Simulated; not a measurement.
**Rb3Ru: from a guess to a relaxed structure**

Where does this trial cell of Rb3Ru go when cell and atoms are let free?

Method: DFT PBE, scalar-relativistic, plane waves, PAW.

1 further run of the same task is left out (it didn't finish).

**1. The system as given**

It takes space group P6/mmm (No. 191, hexagonal). Conventional cell: a = 6.252 Å, b = 6.252 Å, c = 4.379 Å, α = 90.00°, β = 90.00°, γ = 120.00°. Rb (site symmetry mmm) is surrounded by 2 Ru at 3.13 Å and 4 Rb at 3.13 Å. Around Ru (site symmetry 6/mmm) lie 6 Rb at 3.13 Å.

As a file:

```cif
data_structure
_symmetry_space_group_name_H-M 'P6/mmm'
_symmetry_Int_Tables_number 191
_cell_length_a 6.2518
_cell_length_b 6.2518
_cell_length_c 4.3787
_cell_angle_alpha 90.000
_cell_angle_beta 90.000
_cell_angle_gamma 120.000
_cell_volume 148.21
loop_
_atom_site_label
_atom_site_type_symbol
_atom_site_symmetry_multiplicity
_atom_site_Wyckoff_symbol
_atom_site_fract_x
_atom_site_fract_y
_atom_site_fract_z
_atom_site_occupancy
Rb1 Rb 3 f 0.50000 0.00000 0.00000 1
Ru1 Ru 1 a 0.00000 0.00000 0.00000 1
```

A structure generator made this guess: random cell by space group and Wyckoff sites (P6/mmm, No. 191). Its size is a rough estimate.

**2. A first look at the guess**

The input, input.yaml:

```yaml
crystal:
  lattice:
    - [6.25181414, 0.0, 0.0]
    - [-3.12590707, 5.41422987, 0.0]
    - [0.0, 0.0, 4.37870472]
  atoms:
    - { symbol: Rb, position: [0.5, 0.0, 0.0] }
    - { symbol: Rb, position: [0.0, 0.5, 0.0] }
    - { symbol: Rb, position: [0.5, 0.5, 0.0] }
    - { symbol: Ru, position: [0.0, 0.0, 0.0] }
basis:
  ecutwfc: 420
kpoints:
  mp_grid: { grid: [3, 3, 4] }
hamiltonian:
  xc: pbe
scf:
  occupations: { method: gaussian, width: 0.1 }
  lower_state_search: "off"
output:
  forces: true
  stress: true
  eigenvalues: true
```

Run with:

```
> dft run input.yaml --threads 1 --pin off --max-ram 2048MiB --backend cpu --events-out ev --progress --plain --runs-dir out
```

Standard output, cut to the lines that bear on the results:

```text
[...]
SCF converged after 9 iterations
Free energy (F): -15673.520054 eV
[...]
E sigma→0 (E₀):  -15673.502285 eV
Entropy (-TS):   -0.035537 eV (-8.884 meV/atom)
Fermi energy:    7.076429 eV
[...]
--- Forces (eV/Å), atoms counted from 1 ---
  atom   1  Rb     0.00000000     0.00000000     0.00000000
  atom   2  Rb     0.00000000     0.00000000     0.00000000
  atom   3  Rb    -0.00000000     0.00000000     0.00000000
  atom   4  Ru     0.00000000    -0.00000000     0.00000000
[...]
--- Stress (GPa, compression-positive) ---
        7.791431       0.000000      -0.000000
        0.000000       7.791431      -0.000000
       -0.000000      -0.000000      -1.433278
  P = ⅓ Tr σ = 4.7165 GPa (47.165 kbar)
--- Band table (eV; the first three rows and the last of 9) ---
  k-point 0: bands = ["-63.6049", "-33.8429", "-33.6074", "-33.6074", "-22.1433", "-21.6279", "-21.6279", "-8.0651", "-6.6420", "-6.6420", "-6.1165", "-5.5811", "-5.5811", "-4.8793", "-4.8793", "-4.8731", "4.4986", "6.2248", "6.2248", "6.2629", "6.8542", "6.8542", "7.0686", "8.7860", [...]
[...]
```

Wall time 2.5 s (1 thread of Arm Neoverse V1, shared host); peak memory 0.35 GiB.

The probe gives pressure 4.7 GPa, largest force 0.00 eV/Å, gap on this mesh none (metal). A cheap, loose relaxation comes first.

**3. Coarse relaxation**

input.yaml, as its differences from that of step 2:

```diff
@@ -23 +23,6 @@
   eigenvalues: true
+relax:
+  adjacent_minimum: "off"
+  f_tol: 0.04
+  max_steps: 70
+  cell: { stress_tol: 0.4 }
```

Run with:

```
> dft run input.yaml --threads 1 --pin off --max-ram 2048MiB --backend cpu --events-out ev --progress --plain --runs-dir out
```

Standard output:

```text
Warning: RAYON_NUM_THREADS=1 ignored (pool sized by the plan → 1); use --threads N
Engine: dft, aarch64-unknown-linux-gnu
Pseudopotentials: kind: paw
Pseudopotential: Rb, paw, valence charge 9, recommended cutoff 420 eV (normal), Rb.paw
Pseudopotential: Ru, paw, valence charge 16, recommended cutoff 420 eV (normal), Ru.paw
Functional definition: PBE
  parameter kappa = 0.804
  parameter beta = 0.06672455060314922
  exchange = pbe_x(kappa = kappa, mu = beta*pi^2/3)
  correlation = pbe_c(beta = beta)
Crystal: 4 atoms, lattice volume = 148.214 Å³
Basis set: ecut = 420 eV, 2907 PW (Γ), exchange–correlation on 90×90×60 points (8 copies of the dense FFT grid, shifted against one another)
Bands: 26, of which v1, the nominal top of the filled ones, is band 22 counted from 1 (21 counted from 0)
Symmetry: 24 space group operations
Space group: P6/mmm (ITA 191), of the structure as read, at distance tolerance 5.3e-5 Å
k-points: 9 of 36
Non-local potential: Rb, projectors of the file, l = 0: 3, l = 1: 2, l = 2: 2
Non-local potential: Ru, projectors of the file, l = 0: 3, l = 1: 2, l = 2: 2, l = 3: 1
PAW form: soft (Blöchl's): semilocal exchange-correlation on the pseudo side does not see the compensation charge
PAW one-centre angular grid: Rb, 110 points (default); XC on 64 Gauss nodes
PAW one-centre angular grid: Ru, 590 points (default); XC on 64 Gauss nodes
Initial density: superposition of atomic densities (neutral atoms: chi_scale 0, normalization atom), corrected by the library's trained network
Initial wavefunctions: pseudopotential atomic-orbital guess
Functional: x = pbe(κ = 0.804, μ = 0.2195149727645171), c = pbe(β = 0.06672455060314922)
SCF iter   1: F=—  HF=-15673.622304 eV  |F-HF|=—  |Δ(HF+E_count)|=         —  Δρ=2.20e-2  dr2=1.91e0  ethr=1.77e-3  ⟨swp⟩=7.6  Hψ=1170  notcnv=0
preconditioner: auto → Kerker (q_TF=auto, 2.220 Å⁻¹)  [metal: Δε(μ)=0.089 eV  Ē_g=9.737 eV  σ=0.100 eV  W_gap=0.42  n_scr=26 (ndim 8)  ℏωp=16.4 eV  f_vac=0.000  D(μ)=10.06/eV (n_scr^D=124)]
SCF iter   2: F=—  HF=-15673.542535 eV  |F-HF|=—  |Δ(HF+E_count)|=   7.98e-2  Δρ=8.88e-3  dr2=3.68e-1  ethr=1.77e-3  ⟨swp⟩=1.0  Hψ=306  notcnv=0
SCF iter   3: F=—  HF=-15673.522078 eV  |F-HF|=—  |Δ(HF+E_count)|=   2.05e-2  Δρ=3.02e-3  dr2=3.09e-2  ethr=8.55e-4  ⟨swp⟩=1.3  Hψ=238  notcnv=0
SCF iter   4: F=—  HF=-15673.520040 eV  |F-HF|=—  |Δ(HF+E_count)|=   2.04e-3  Δρ=1.19e-3  dr2=4.40e-3  ethr=7.19e-5  ⟨swp⟩=1.0  Hψ=234  notcnv=0
SCF iter   5: F=—  HF=-15673.520071 eV  |F-HF|=—  |Δ(HF+E_count)|=   3.04e-5  Δρ=8.16e-4  dr2=1.62e-3  ethr=1.02e-5  ⟨swp⟩=2.4  Hψ=360  notcnv=0
SCF iter   6: F=—  HF=-15673.520035 eV  |F-HF|=—  |Δ(HF+E_count)|=   3.60e-5  Δρ=1.06e-4  dr2=5.97e-5  ethr=3.77e-6  ⟨swp⟩=1.9  Hψ=249  notcnv=0
SCF iter   7: F=—  HF=-15673.520053 eV  |F-HF|=—  |Δ(HF+E_count)|=   1.82e-5  Δρ=2.84e-5  dr2=1.99e-6  ethr=1.39e-7  ⟨swp⟩=1.9  Hψ=247  notcnv=0
SCF iter   8: F=—  HF=-15673.520054 eV  |F-HF|=—  |Δ(HF+E_count)|=   6.69e-7  Δρ=1.05e-5  dr2=3.29e-7  ethr=4.63e-9  ⟨swp⟩=2.3  Hψ=384  notcnv=0
SCF iter   9: F=-15673.520054 eV  HF=-15673.520054 eV  |F-HF|=2.54e-8  |Δ(HF+E_count)|=   5.98e-8  Δρ=3.89e-6  dr2=5.59e-8  ethr=2.33e-10  ⟨swp⟩=7.1  Hψ=1050  notcnv=0
SCF 1 converged in 9 iterations: F = -15673.520054 eV  dr2 = 5.59e-8
relax step   1: F+E_penalty+E_count = -15673.52005365 eV  Δ(F+E_penalty+E_count) = +0.000e0 eV  max|allowed force component| = 9.466e-30 eV/Å  Δτ_max = 0.0000 Å  P = +4.717 GPa  Ω = 148.214 Å³  (9 SCF iters, dr2 threshold 1.00e-7 eV, accepted)
Crystal: 4 atoms, lattice volume = 160.163 Å³
Basis set: ecut = 420 eV, 3075 PW (Γ), exchange–correlation on 90×90×60 points (8 copies of the dense FFT grid, shifted against one another)
Initial density: handed on by an earlier stage of this run
Initial wavefunctions: those handed on with the density
iter 1 solved again at ethr=4.18e-4 eV; its pass at ethr=3.10e-3 eV (dr2=1.80e-1 eV) is discarded
SCF iter   1: F=—  HF=-15674.153141 eV  |F-HF|=—  |Δ(HF+E_count)|=         —  Δρ=1.15e-2  dr2=1.77e-1  ethr=4.18e-4  ⟨swp⟩=1.4  Hψ=1469  notcnv=0
preconditioner: auto → Kerker (q_TF=auto, 2.191 Å⁻¹)  [metal: Δε(μ)=0.058 eV  Ē_g=9.474 eV  σ=0.100 eV  W_gap=0.32  n_scr=26 (ndim 8)  ℏωp=15.8 eV  f_vac=0.000  D(μ)=12.36/eV (n_scr^D=148)]
SCF iter   2: F=—  HF=-15674.141071 eV  |F-HF|=—  |Δ(HF+E_count)|=   1.21e-2  Δρ=5.58e-3  dr2=7.38e-2  ethr=4.12e-4  ⟨swp⟩=1.0  Hψ=234  notcnv=0
SCF iter   3: F=—  HF=-15674.136703 eV  |F-HF|=—  |Δ(HF+E_count)|=   4.37e-3  Δρ=4.15e-3  dr2=1.41e-2  ethr=1.72e-4  ⟨swp⟩=1.4  Hψ=238  notcnv=0
SCF iter   4: F=—  HF=-15674.134373 eV  |F-HF|=—  |Δ(HF+E_count)|=   2.33e-3  Δρ=8.62e-4  dr2=2.26e-3  ethr=3.28e-5  ⟨swp⟩=1.4  Hψ=278  notcnv=0
SCF iter   5: F=—  HF=-15674.134204 eV  |F-HF|=—  |Δ(HF+E_count)|=   1.69e-4  Δρ=1.66e-4  dr2=8.73e-5  ethr=5.26e-6  ⟨swp⟩=2.6  Hψ=353  notcnv=0
SCF iter   6: F=—  HF=-15674.134259 eV  |F-HF|=—  |Δ(HF+E_count)|=   5.48e-5  Δρ=7.23e-5  dr2=2.12e-5  ethr=2.03e-7  ⟨swp⟩=2.1  Hψ=348  notcnv=0
SCF iter   7: F=—  HF=-15674.134264 eV  |F-HF|=—  |Δ(HF+E_count)|=   4.96e-6  Δρ=3.39e-5  dr2=4.63e-6  ethr=4.94e-8  ⟨swp⟩=2.0  Hψ=296  notcnv=0
SCF iter   8: F=—  HF=-15674.134264 eV  |F-HF|=—  |Δ(HF+E_count)|=   6.37e-7  Δρ=1.98e-5  dr2=6.08e-7  ethr=1.08e-8  ⟨swp⟩=2.0  Hψ=312  notcnv=0
SCF iter   9: F=-15674.134264 eV  HF=-15674.134264 eV  |F-HF|=5.83e-9  |Δ(HF+E_count)|=   4.92e-8  Δρ=3.53e-6  dr2=4.82e-8  ethr=9.30e-10  ⟨swp⟩=5.0  Hψ=814  notcnv=0
SCF 2 converged in 9 iterations: F = -15674.134264 eV  dr2 = 4.82e-8
relax step   2: F+E_penalty+E_count = -15674.13426430 eV  Δ(F+E_penalty+E_count) = -6.142e-1 eV  max|allowed force component| = 2.892e-30 eV/Å  Δτ_max = 0.0000 Å  P = +2.880 GPa  Ω = 160.163 Å³  energy of the carried Pulay correction = -3.869e-4 eV  (9 SCF iters, dr2 threshold 4.00e-7 eV, accepted)
Crystal: 4 atoms, lattice volume = 169.751 Å³
Basis set: ecut = 420 eV, 3265 PW (Γ), exchange–correlation on 90×90×60 points (8 copies of the dense FFT grid, shifted against one another)
iter 1 solved again at ethr=5.40e-4 eV; its pass at ethr=3.10e-3 eV (dr2=2.32e-1 eV) is discarded
SCF iter   1: F=—  HF=-15674.601062 eV  |F-HF|=—  |Δ(HF+E_count)|=         —  Δρ=1.03e-2  dr2=2.27e-1  ethr=5.40e-4  ⟨swp⟩=1.0  Hψ=1414  notcnv=0
preconditioner: auto → Kerker (q_TF=auto, 2.170 Å⁻¹)  [metal: Δε(μ)=0.046 eV  Ē_g=9.346 eV  σ=0.100 eV  W_gap=0.25  n_scr=32 (ndim 8)  ℏωp=15.3 eV  f_vac=0.000  D(μ)=9.32/eV (n_scr^D=70)]
SCF iter   2: F=—  HF=-15674.589069 eV  |F-HF|=—  |Δ(HF+E_count)|=   1.20e-2  Δρ=3.76e-3  dr2=5.76e-2  ethr=5.28e-4  ⟨swp⟩=1.0  Hψ=234  notcnv=0
SCF iter   3: F=—  HF=-15674.584036 eV  |F-HF|=—  |Δ(HF+E_count)|=   5.03e-3  Δρ=2.93e-3  dr2=2.23e-2  ethr=1.34e-4  ⟨swp⟩=1.1  Hψ=235  notcnv=0
SCF iter   4: F=—  HF=-15674.581781 eV  |F-HF|=—  |Δ(HF+E_count)|=   2.25e-3  Δρ=9.33e-4  dr2=1.54e-3  ethr=5.18e-5  ⟨swp⟩=1.2  Hψ=236  notcnv=0
SCF iter   5: F=—  HF=-15674.581557 eV  |F-HF|=—  |Δ(HF+E_count)|=   2.24e-4  Δρ=1.90e-4  dr2=8.38e-5  ethr=3.58e-6  ⟨swp⟩=2.0  Hψ=406  notcnv=0
SCF iter   6: F=—  HF=-15674.581595 eV  |F-HF|=—  |Δ(HF+E_count)|=   3.82e-5  Δρ=9.06e-5  dr2=1.58e-5  ethr=1.95e-7  ⟨swp⟩=2.0  Hψ=292  notcnv=0
SCF iter   7: F=—  HF=-15674.581597 eV  |F-HF|=—  |Δ(HF+E_count)|=   1.49e-6  Δρ=1.96e-5  dr2=1.27e-6  ethr=3.68e-8  ⟨swp⟩=2.1  Hψ=297  notcnv=0
SCF iter   8: F=-15674.581597 eV  HF=-15674.581597 eV  |F-HF|=5.20e-8  |Δ(HF+E_count)|=   4.59e-7  Δρ=6.35e-6  dr2=1.64e-7  ethr=9.30e-10  ⟨swp⟩=6.1  Hψ=1013  notcnv=0
SCF 3 converged in 8 iterations: F = -15674.581597 eV  dr2 = 1.64e-7
relax step   3: F+E_penalty+E_count = -15674.58159729 eV  Δ(F+E_penalty+E_count) = -4.473e-1 eV  max|allowed force component| = 4.470e-30 eV/Å  Δτ_max = 0.0000 Å  P = +1.488 GPa  Ω = 169.751 Å³  energy of the carried Pulay correction = -6.420e-4 eV  (8 SCF iters, dr2 threshold 4.00e-7 eV, accepted)
[... from here on, the SCF cycles and remarks between the steps are left out ...]
relax step   4: F+E_penalty+E_count = -15674.88242642 eV  Δ(F+E_penalty+E_count) = -3.008e-1 eV  max|allowed force component| = 3.813e-30 eV/Å  Δτ_max = 0.0000 Å  P = +0.455 GPa  Ω = 174.282 Å³  energy of the carried Pulay correction = -6.962e-4 eV  (8 SCF iters, dr2 threshold 4.00e-7 eV, accepted)
relax step   5: F+E_penalty+E_count = -15675.02632031 eV  Δ(F+E_penalty+E_count) = -1.439e-1 eV  max|allowed force component| = 5.785e-30 eV/Å  Δτ_max = 0.0000 Å  P = -0.102 GPa  Ω = 172.530 Å³  energy of the carried Pulay correction = -5.611e-4 eV  (7 SCF iters, dr2 threshold 4.00e-7 eV, accepted)
relax step   6: F+E_penalty+E_count = -15675.10576629 eV  Δ(F+E_penalty+E_count) = -7.945e-2 eV  max|allowed force component| = 4.437e-30 eV/Å  Δτ_max = 0.0000 Å  P = -0.261 GPa  Ω = 166.629 Å³  energy of the carried Pulay correction = -2.960e-4 eV  (10 SCF iters, dr2 threshold 4.00e-7 eV, accepted)
relax step   7: F+E_penalty+E_count = -15675.11718748 eV  Δ(F+E_penalty+E_count) = -1.142e-2 eV  max|allowed force component| = 1.341e-29 eV/Å  Δτ_max = 0.0000 Å  P = -0.117 GPa  Ω = 163.011 Å³  energy of the carried Pulay correction = -1.592e-4 eV  (8 SCF iters, dr2 threshold 4.00e-7 eV, accepted)
relax step   8: F+E_penalty+E_count = -15675.12912421 eV  Δ(F+E_penalty+E_count) = -1.194e-2 eV  max|allowed force component| = 3.287e-30 eV/Å  Δτ_max = 0.0000 Å  P = -0.003 GPa  Ω = 156.272 Å³  energy of the carried Pulay correction = +1.180e-4 eV  (8 SCF iters, dr2 threshold 4.00e-7 eV, accepted)
relax step   9: F+E_penalty+E_count = -15675.17240646 eV  Δ(F+E_penalty+E_count) = -4.328e-2 eV  max|allowed force component| = 4.799e-30 eV/Å  Δτ_max = 0.0000 Å  P = +0.464 GPa  Ω = 156.272 Å³  stress off target by 6.47e-1 GPa  SCF on the basis re-selected at this cell (its energy is not comparable with the rows above)  (7 SCF iters)
relax step  10: F+E_penalty+E_count = -15675.18407057 eV  Δ(F+E_penalty+E_count) = -1.166e-2 eV  max|allowed force component| = 1.394e-29 eV/Å  Δτ_max = 0.0000 Å  P = +0.215 GPa  Ω = 161.951 Å³  energy of the carried Pulay correction = -2.888e-4 eV  (8 SCF iters, dr2 threshold 4.00e-7 eV, accepted)
iter 1 solved again at ethr=1.04e-5 eV; its pass at ethr=3.10e-3 eV (dr2=4.48e-3 eV) is discarded
SCF iter   1: F=—  HF=-15675.184286 eV  |F-HF|=—  |Δ(HF+E_count)|=         —  Δρ=3.89e-5  dr2=6.35e-7  ethr=1.04e-5  ⟨swp⟩=3.0  Hψ=1620  notcnv=0
eigensolver tolerance schedule: the retry pair's looser diagonalisation over-reported the residual by 7053.62 of it (diagonalisation noise at an unbounded share of the residual, at the tolerance the schedule requests for it); recorded, not acted on — ethr = c·dr2/N_el stays at c = 1.0e-1
preconditioner: auto → Kerker (q_TF=auto, 2.187 Å⁻¹)  [metal: Δε(μ)=0.078 eV  Ē_g=9.378 eV  σ=0.100 eV  W_gap=0.41  n_scr=32 (ndim 8)  ℏωp=15.7 eV  f_vac=0.000  D(μ)=6.24/eV (n_scr^D=56)]
SCF iter   2: F=—  HF=-15675.184271 eV  |F-HF|=—  |Δ(HF+E_count)|=   1.46e-5  Δρ=1.92e-5  dr2=1.03e-7  ethr=1.48e-9  ⟨swp⟩=3.0  Hψ=560  notcnv=0
SCF iter   3: F=—  HF=-15675.184276 eV  |F-HF|=—  |Δ(HF+E_count)|=   4.55e-6  Δρ=3.60e-6  dr2=9.17e-9  ethr=2.40e-10  ⟨swp⟩=2.2  Hψ=422  notcnv=0
iter 4 did not close the SCF: its close was put off for the readings that it lacked (scf_convergence_deferred on its scf_iter line)
SCF iter   4: F=-15675.184276 eV  HF=-15675.184276 eV  |F-HF|=7.22e-10  |Δ(HF+E_count)|=   1.37e-7  Δρ=7.11e-7  dr2=1.08e-9  ethr=2.13e-11  ⟨swp⟩=1.1  Hψ=237  notcnv=0
iter 5 did not close the SCF: its close was put off for the readings that it lacked (scf_convergence_deferred on its scf_iter line)
SCF iter   5: F=-15675.184276 eV  HF=-15675.184276 eV  |F-HF|=2.04e-10  |Δ(HF+E_count)|=  8.17e-10  Δρ=4.51e-7  dr2=6.05e-10  ethr=2.51e-12  ⟨swp⟩=2.2  Hψ=298  notcnv=0
SCF iter   6: F=-15675.184276 eV  HF=-15675.184276 eV  |F-HF|=3.64e-12  |Δ(HF+E_count)|=  8.00e-11  Δρ=1.53e-7  dr2=3.81e-11  ethr=1.41e-12  ⟨swp⟩=2.4  Hψ=747  notcnv=0
SCF 11 converged in 6 iterations: F = -15675.184276 eV  dr2 = 3.81e-11
relax step  11: F+E_penalty+E_count = -15675.18427602 eV  Δ(F+E_penalty+E_count) = -2.054e-4 eV  max|allowed force component| = 1.709e-29 eV/Å  Δτ_max = 0.0000 Å  P = +0.210 GPa  Ω = 161.951 Å³  stress off target by 3.13e-1 GPa  SCF on the basis re-selected at this cell (its energy is not comparable with the rows above)  (6 SCF iters)
basis re-selected at this cell: Δ(F+E_penalty+E_count) = -2.054e-4 eV, ΔP = -0.005 GPa vs the last step (what re-selecting the basis moved, of the pressure what is left beyond the Pulay correction that the steps carried, after the strain that the cell walked since its last selection, with what the two solves' SCF thresholds leave and, on support functions, any second-order correction that the steps lacked; it is no measure of the basis error at this ecutwfc). This SCF's stress stands 3.13e-1 GPa from its target on what of the cell is left free (relax.cell.stress_tol is 4.00e-1 GPa) and its largest allowed force component is 1.71e-29 eV/Å (relax.f_tol is 4.00e-2 eV/Å): within both
SCF converged after 6 iterations
Free energy (F): -15675.184276 eV
Harris-Foulkes:  -15675.184276 eV  (|F-HF|=3.64e-12)
Internal energy: -15675.153065 eV  (E = F + TS)
E sigma→0 (E₀):  -15675.168671 eV
Entropy (-TS):   -0.031211 eV (-7.803 meV/atom)
Fermi energy:    6.364007 eV
--- Per-component energies (eV) ---
  E_band       = -530.145228
  E_kinetic    = 1090.246205
  E_local      = -4274.272804  (includes V_loc(G=0)·N_el)
  E_nonlocal   = 869.874243
  E_hartree    = 1381.553167
  E_xc         = -577.382226
  E_vxc        = -643.214496  (∫ρ·V_xc dr)
  E_paw        = -11317.009254  (= ΣΔE_a)
  E_vpaw       = -335.884434  (= ΣTr[D̂ρ^β])
  E_aug_tail   = -0.000179  (compensation charges beyond the density's cutoff)
  E_ewald      = -2848.162218
  E_smearing   = -0.031211  (= −TS)
  E_closure    = -0.000000  (closes the sum)
  Σ components = -15675.184276   (vs F -15675.184276, Δ=0.00e0)
--- Forces (eV/Å), atoms counted from 1 ---
  atom   1  Rb    -0.00000000     0.00000000    -0.00000000
  atom   2  Rb     0.00000000    -0.00000000    -0.00000000
  atom   3  Rb    -0.00000000     0.00000000     0.00000000
  atom   4  Ru    -0.00000000    -0.00000000     0.00000000
  max |Σ_I F_I| component: 2.95e-29 eV/Å
--- Stress (GPa, compression-positive) ---
        0.313163      -0.000000       0.000000
        0.000000       0.313163      -0.000000
        0.000000      -0.000000       0.002708
  P = ⅓ Tr σ = 0.2097 GPa (2.097 kbar)
--- Band table (eV; the first three rows and the last of 9) ---
  k-point 0: bands = ["-64.8291", "-34.9976", "-34.7475", "-34.7475", "-22.6517", "-22.5585", "-22.5585", "-7.4723", "-6.8672", "-6.8672", "-6.3622", "-6.3622", "-6.2647", "-6.0806", "-5.9898", "-5.9898", "3.5717", "5.2284", "5.6937", "5.6937", "5.8084", "6.7313", "6.7313", "7.9414", "7.9414", "8.1837"]
  k-point 1: bands = ["-64.8278", "-35.0210", "-34.7455", "-34.7455", "-22.5665", "-22.4767", "-22.4767", "-7.3284", "-6.8993", "-6.7493", "-6.7493", "-6.7472", "-6.7472", "-6.2748", "-6.2748", "-6.1760", "4.5975", "5.9587", "5.9587", "5.9597", "5.9597", "6.0437", "6.4794", "7.1138", "8.6077", "8.6077"]
  k-point 2: bands = ["-64.8265", "-35.0443", "-34.7435", "-34.7435", "-22.4786", "-22.3924", "-22.3924", "-7.6001", "-7.4075", "-7.4075", "-7.1760", "-6.6263", "-6.6263", "-6.1840", "-6.1840", "-6.0844", "5.4377", "5.4377", "5.7955", "6.0610", "6.1865", "6.1865", "7.5722", "7.7150", "8.2755", "8.2755"]
  k-point 8: bands = ["-64.8265", "-35.0443", "-34.7435", "-34.7435", "-22.4358", "-22.4358", "-22.3925", "-7.5056", "-7.5056", "-7.4082", "-6.8203", "-6.8203", "-6.4387", "-6.3908", "-6.2417", "-6.2417", "5.5775", "5.5775", "6.3127", "6.3365", "6.3365", "6.9409", "7.0046", "7.0046", "8.7422", "8.7422"]
--- Relaxed structure (9 steps of the walk, 9 accepted, 2 SCFs on fresh bases) ---
  F+E_penalty+E_count = -15675.18427602 eV   max|allowed force component| = 1.709e-29 eV/Å   (the final SCF, on the basis selected at the relaxed cell)
  cell:  # Å, volume = 161.9509 Å³
    - [7.454034398496157, -9.85914315025919e-33, 4.518347785515042e-18]
    - [-3.7270171992480785, 6.45538314978073, -2.259173892757514e-18]
    - [3.1646031572304633e-18, 4.674316259518422e-33, 3.365657059409131]
  atoms:
    - { symbol: Rb, position: [0.5000000000000001, -2.388811119437159e-35, 9.62964972193618e-35] }
    - { symbol: Rb, position: [-5.551115123125783e-17, 0.5, -4.81482486096809e-35] }
    - { symbol: Rb, position: [0.5, 0.5, 0.0] }
    - { symbol: Ru, position: [-1.2032955217796226e-34, 6.768105183281694e-35, 1.4317711755621026e-38] }
```

It took 29 s on 1 thread of Arm Neoverse V1, shared host; peak memory 0.38 GiB.

Step by step:

```csv
step,E - E(step 1) (eV/cell),largest force component (eV/Å),pressure (GPa),volume (Å³)
1,0.0000,0.0000,4.72,148.21
2,-0.6142,0.0000,2.88,160.16
3,-1.0615,0.0000,1.49,169.75
4,-1.3624,0.0000,0.46,174.28
5,-1.5063,0.0000,-0.10,172.53
6,-1.5857,0.0000,-0.26,166.63
7,-1.5971,0.0000,-0.12,163.01
8,-1.6091,0.0000,0.00,156.27
9,-1.6524,0.0000,0.46,156.27
10,-1.6640,0.0000,0.21,161.95
11,-1.6642,0.0000,0.21,161.95
```

Step 1 is the start. Steps 9, 11 each repeat the geometry before them on a plane-wave basis chosen anew, so the energy can jump there without any move.

|  | before | after | change |
| --- | --- | --- | --- |
| a (Å) | 6.252 | 7.454 | +19.2 % |
| b (Å) | 6.252 | 7.454 | +19.2 % |
| c (Å) | 4.379 | 3.366 | -23.1 % |
| volume (Å³/atom) | 37.05 | 40.49 | +9.3 % |
| shortest distance (Å) | 3.126 | 3.366 | +7.7 % |
| space group (0.01 Å) | P6/mmm | P6/mmm | same |

Forces and stress were held to the start's 24 operations: a distortion of lower symmetry was not tested.

[end of part 1 of 4]
